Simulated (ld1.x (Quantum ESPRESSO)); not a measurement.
# A PAW potential for erbium, from input to tests

Do these settings give a usable potential? It is generated, then checked for transferability, scattering, ghosts and hardness.

Method: ld1.x (Quantum ESPRESSO) 7.5, LDA (PW92), scalar-relativistic.

## 1. The atom and the settings

The settings as typed:

| Item | Value |
| --- | --- |
| element | erbium (Er, Z = 68) |
| type | PAW |
| frozen core | [Kr] 4d10 |
| valence charge | 22 |
| reference configuration | 4f12 5s2 5p6 5d0 6s1.75 6p0.25 |
| partial waves | 5s (bound): rcut 1.60, rcutus 1.75 bohr; 6s (bound): rcut 1.60, rcutus 1.75 bohr; 5p (bound): rcut 2.05, rcutus 2.85 bohr; 6p (bound): rcut 2.05, rcutus 2.85 bohr; 5d (bound, empty): rcut 3.10, rcutus 3.60 bohr; 5d channel at 2.15 Ry: rcut 3.10, rcutus 3.60 bohr; 4f (bound): rcut 0.95, rcutus 1.25 bohr; 4f channel at 0.95 Ry: rcut 0.95, rcutus 1.25 bohr |
| local potential | all-electron potential smoothed inside 3.05 bohr (lloc = -1) |
| core correction | Bessel-smoothed model core inside 1.20 bohr |
| augmentation charge | PSQ, inside the norm-conserving radii |

The nodes and maxima of the atom's own shells, from an earlier all-electron run, set the scale for the radii.

All-electron outer shells of the reference configuration (LDA (PW92), scalar-relativistic, ld1.x):

```
shell  level (eV)  outermost node (bohr)  outermost maximum (bohr)
   4p     -314.33                   0.27                      0.49
   4d     -165.60                   0.25                      0.51
   5s      -52.43                   0.60                      1.11
   5p      -26.94                   0.65                      1.28
   6s       -4.23                   1.52                      3.30
   4f       -3.76                      –                      0.51
   6p       -1.38                   1.86                      4.68
   5d       -1.37                   0.73                      2.10
```

## 2. Generation

Input file Er.in:

```
 &input
   title='Er', zed=68., rel=1, dft='PW', iswitch=3,
   config='[Xe] 4f12 5d0 6s1.75 6p0.25',
   nld=4, rlderiv=3.90, eminld=-6.0, emaxld=5.0, deld=0.02
 /
 &inputp
   pseudotype=3, lpaw=.true., tm=.true., lloc=-1, rcloc=3.05,
   nlcc=.true., new_core_ps=.true., rcore=1.20,
   which_augfun='PSQ', rmatch_augfun_nc=.true.,
   file_pseudopw='Er.UPF', file_wfcaegen='ae.wfc', file_wfcncgen='nc.wfc', file_beta='beta', file_chi='chi', file_wfcusgen='us.wfc'
 /
8
5S  1  0   2.00   0.00  1.60  1.75  0.0
6S  2  0   1.75   0.00  1.60  1.75  0.0
5P  2  1   6.00   0.00  2.05  2.85  0.0
6P  3  1   0.25   0.00  2.05  2.85  0.0
5D  3  2   0.00   0.00  3.10  3.60  0.0
5D  3  2   0.00   2.15  3.10  3.60  0.0
4F  4  3  12.00   0.00  0.95  1.25  0.0
4F  4  3   0.00   0.95  0.95  1.25  0.0
 &test
   configts(1)='4f12 5s2 5p6 5d0 6s1.75 6p0.25'
 /
```

Command:

```
$ ld1.x < Er.in > Er.out
```

The output, Er.out (without the banner and most projector matrices):

```text
     Program LD1 v.7.5
     --------------------------- All-electron run ----------------------------

     Er
     scalar relativistic calculation

     atomic number is 68.00
     dft =PW   lsd =0 sic =0 latt =0  beta=0.20 tr2=1.0E-14
     Exchange-correlation= PW
                           (   1   4   0   0   0   0   0)
     mesh =1267 r(mesh) = 100.03222 a.u. xmin = -7.00 dx = 0.01250
     1 Ry =  13.60569312 eV, c = 137.03599908

     n l     nl                  e(Ry)          e(Ha)          e(eV)
     1 0     1S 1( 2.00)     -4213.3724     -2106.6862    -57325.8522
     2 0     2S 1( 2.00)      -707.9349      -353.9675     -9631.9456
     2 1     2P 1( 6.00)      -626.3828      -313.1914     -8522.3721
     3 0     3S 1( 2.00)      -158.6022       -79.3011     -2157.8933
     3 1     3P 1( 6.00)      -133.7981       -66.8990     -1820.4156
     4 0     4S 1( 2.00)       -31.2641       -15.6321      -425.3700
     4 1     4P 1( 6.00)       -23.1025       -11.5512      -314.3254
     3 2     3D 1(10.00)      -102.6957       -51.3478     -1397.2460
     5 0     5S 1( 2.00)        -3.8539        -1.9269       -52.4345
     5 1     5P 1( 6.00)        -1.9798        -0.9899       -26.9361
     4 2     4D 1(10.00)       -12.1711        -6.0856      -165.5965
     4 3     4F 1(12.00)        -0.2760        -0.1380        -3.7554
     5 2     5D 1( 0.00)        -0.1005        -0.0503        -1.3678
     6 0     6S 1( 1.75)        -0.3106        -0.1553        -4.2253
     6 1     6P 1( 0.25)        -0.1013        -0.0506        -1.3782

     final scf error:  5.1E-15 reached in  31 iterations

     Etot =  -26156.166306 Ry,  -13078.083153 Ha, -355872.772032 eV

     Ekin =   28354.479682 Ry,   14177.239841 Ha,  385782.349219 eV
     Encl =  -64210.137354 Ry,  -32105.068677 Ha, -873623.424217 eV
     Eh   =   10238.189895 Ry,    5119.094948 Ha,  139297.669850 eV
     Exc  =    -538.698530 Ry,    -269.349265 Ha,   -7329.366883 eV

     normalization and overlap integrals

     s(1S/1S) =  1.000000  <r> =   0.0204  <r2> =    0.0006  r(max) =   0.0128
     s(2S/2S) =  1.000000  <r> =   0.0865  <r2> =    0.0088  r(max) =   0.0728
     s(2P/2P) =  1.000000  <r> =   0.0767  <r2> =    0.0072  r(max) =   0.0596
     s(3S/3S) =  1.000000  <r> =   0.2256  <r2> =    0.0581  r(max) =   0.2081
     s(3P/3P) =  1.000000  <r> =   0.2247  <r2> =    0.0585  r(max) =   0.2030
     s(4S/4S) =  1.000000  <r> =   0.5084  <r2> =    0.2919  r(max) =   0.4750
     s(4P/4P) =  1.000000  <r> =   0.5394  <r2> =    0.3312  r(max) =   0.4931
     s(3D/3D) =  1.000000  <r> =   0.2039  <r2> =    0.0488  r(max) =   0.1662
     s(5S/5S) =  1.000000  <r> =   1.2524  <r2> =    1.7695  r(max) =   1.1113
     s(5P/5P) =  1.000000  <r> =   1.4979  <r2> =    2.5644  r(max) =   1.2751
     s(4D/4D) =  1.000000  <r> =   0.5840  <r2> =    0.3963  r(max) =   0.5120
     s(4F/4F) =  1.000001  <r> =   0.8314  <r2> =    0.9715  r(max) =   0.5056
     s(5D/5D) =  1.000000  <r> =   3.4386  <r2> =   15.3615  r(max) =   2.1022
     s(6S/6S) =  1.000000  <r> =   3.9357  <r2> =   17.6951  r(max) =   3.2969
     s(6P/6P) =  1.000000  <r> =   5.7528  <r2> =   38.3059  r(max) =   4.6786

     ------------------------ End of All-electron run ------------------------

     --------------------- Generating PAW atomic setup --------------------

      Generating local potential from pseudized AE potential:
      Matching radius rcloc =   3.0500

      Local pseudo, rcloc= 3.021 Estimated cut-off energy=     2.66 Ry

      Computing core charge for nlcc:

       r > 1.21 : true rho core
      Core charge pseudized with two Bessel functions
      Integrated core pseudo-charge :   6.57
      Wfc-us  5S rcutus= 1.743  Estimated cut-off energy=    17.39 Ry
      Wfc-us  6S rcutus= 1.743  Estimated cut-off energy=    32.74 Ry
      Wfc-us  5P rcutus= 2.873  Estimated cut-off energy=    10.63 Ry
      Wfc-us  6P rcutus= 2.873  Estimated cut-off energy=    20.00 Ry
      Wfc-us  5D rcutus= 3.598  Estimated cut-off energy=     8.81 Ry
      Wfc-us  5D rcutus= 3.598  Estimated cut-off energy=     9.63 Ry
      Wfc-us  4F rcutus= 1.259  Estimated cut-off energy=   100.13 Ry
      Wfc-us  4F rcutus= 1.259  Estimated cut-off energy=   132.66 Ry

     Required augmentation: PSQ   radius:    3.600000
      Problem with multipole  5  2:  5  2 l3=  4      0.0000188

     Q pseudized with Bessel functions
     Expected ecutrho=     622.7683 due to l1=  3   l2=  3

     Estimated PAW energy = -869.569470 Ryd

     The PAW screened D coefficients
    -1.31382    -0.21229     0.00000     0.00000     0.00000     0.00000
     0.00000     0.00000
    -0.21229    -0.09894     0.00000     0.00000     0.00000     0.00000
     0.00000     0.00000
     0.00000     0.00000    -1.76910    -0.16697     0.00000     0.00000
     0.00000     0.00000
     0.00000     0.00000    -0.16697    -0.54537     0.00000     0.00000
     0.00000     0.00000
     0.00000     0.00000     0.00000     0.00000    -0.17075     0.05007
     0.00000     0.00000
     0.00000     0.00000     0.00000     0.00000     0.05007     0.30919
     0.00000     0.00000
     0.00000     0.00000     0.00000     0.00000     0.00000     0.00000
    -5.80012    -2.72140
     0.00000     0.00000     0.00000     0.00000     0.00000     0.00000
    -2.72140    -1.61989

     The PAW descreened D coefficients (US)
    -4.00875    -1.11584     0.00000     0.00000     0.00000     0.00000
     0.00000     0.00000
    -1.11584    -0.32963     0.00000     0.00000     0.00000     0.00000
     0.00000     0.00000
     0.00000     0.00000    -0.02605    -0.24158     0.00000     0.00000
     0.00000     0.00000
     0.00000     0.00000    -0.24158    -5.17018     0.00000     0.00000
     0.00000     0.00000
     0.00000     0.00000     0.00000     0.00000    -0.41992     0.93352
     0.00000     0.00000
     0.00000     0.00000     0.00000     0.00000     0.93352     1.58977
     0.00000     0.00000
     0.00000     0.00000     0.00000     0.00000     0.00000     0.00000
    -2.97240    -1.00167
     0.00000     0.00000     0.00000     0.00000     0.00000     0.00000
    -1.00167    -0.56726

     ------------------- End of pseudopotential generation -------------------

     [... the all-electron block is printed once more ...]


     Computing logarithmic derivative in   3.90306
     Computing logarithmic derivative in   3.90306
     Computing the partial wave expansion
     R is outside the sphere for l=    0 j= 0.00
     R is outside the sphere for l=    0 j= 0.00
     R is outside the sphere for l=    1 j= 0.00
     R is outside the sphere for l=    1 j= 0.00
     R is outside the sphere for l=    2 j= 0.00
     R is outside the sphere for l=    2 j= 0.00
     R is outside the sphere for l=    3 j= 0.00
     R is outside the sphere for l=    3 j= 0.00

     ---------------------- Testing the pseudopotential ----------------------

     Er
     scalar relativistic calculation

     atomic number is 68.00   valence charge is 22.00
     dft = SLA  PW   NOGX NOGC   lsd =0 sic =0 latt =0  beta=0.20 tr2=1.0E-14
     mesh =1267 r(mesh) = 100.03222 xmin = -7.00 dx = 0.01250

     n l     nl             e AE (Ry)        e PS (Ry)    De AE-PS (Ry)
     4 3     4F   1(12.00)       -0.27601       -0.27617        0.00015
     1 0     5S   1( 2.00)       -3.85386       -3.85398        0.00012
     2 1     5P   1( 6.00)       -1.97977       -1.97988        0.00011
     3 2     5D   1( 0.00)       -0.10053       -0.10059        0.00006
     2 0     6S   1( 1.75)       -0.31056       -0.31060        0.00004
     3 1     6P   1( 0.25)       -0.10129       -0.10133        0.00003

     eps = 7.2E-15  iter =  8

     Etot =  -26156.166306 Ry,  -13078.083153 Ha, -355872.772032 eV
     Etotps =  -869.569480 Ry,    -434.784740 Ha,  -11831.095488 eV

     Ekin =     718.336283 Ry,     359.168141 Ha,    9773.463021 eV
     Encl =   -1422.196154 Ry,    -711.098077 Ha,  -19349.964432 eV
     Ehrt =     372.988645 Ry,     186.494322 Ha,    5074.769040 eV
     Ecxc =    -538.698253 Ry,    -269.349127 Ha,   -7329.363117 eV
     (Ecc =     -12.649126 Ry,      -6.324563 Ha,    -172.100122 eV)

     ---------------------- End of pseudopotential test ----------------------
```

It took 2.8 s on 1 thread of AMD EPYC 9R45, shared host. (Generation and the later configuration tests together.)

Partial waves on a coarse radial grid (AE all-electron, PS pseudo):

| r (bohr) | 6s AE | 6s PS |
| --- | --- | --- |
| 0.180 | -0.1036 | -0.1579 |
| 0.360 | 0.1438 | -0.2870 |
| 0.540 | 0.0577 | -0.3661 |
| 0.720 | -0.1439 | -0.3862 |
| 0.900 | -0.2483 | -0.3511 |
| 1.080 | -0.2412 | -0.2733 |
| 1.260 | -0.1626 | -0.1683 |
| 1.440 | -0.0506 | -0.0504 |
| 1.620 | 0.0695 | 0.0697 |
| 1.800 | 0.1831 | 0.1831 |
| 1.980 | 0.2828 | 0.2828 |
| 2.160 | 0.3661 | 0.3661 |
| 2.340 | 0.4325 | 0.4325 |
| 2.520 | 0.4833 | 0.4833 |
| 2.700 | 0.5201 | 0.5201 |
| 2.880 | 0.5447 | 0.5447 |
| 3.060 | 0.5590 | 0.5590 |
| 3.240 | 0.5647 | 0.5647 |
| 3.420 | 0.5633 | 0.5633 |
| 3.600 | 0.5560 | 0.5560 |
| 3.780 | 0.5441 | 0.5441 |
| 3.960 | 0.5285 | 0.5285 |
| 4.140 | 0.5102 | 0.5102 |
| 4.320 | 0.4897 | 0.4897 |
| 4.500 | 0.4678 | 0.4678 |
| 4.680 | 0.4450 | 0.4450 |

(Continued in part 2 of 2.)
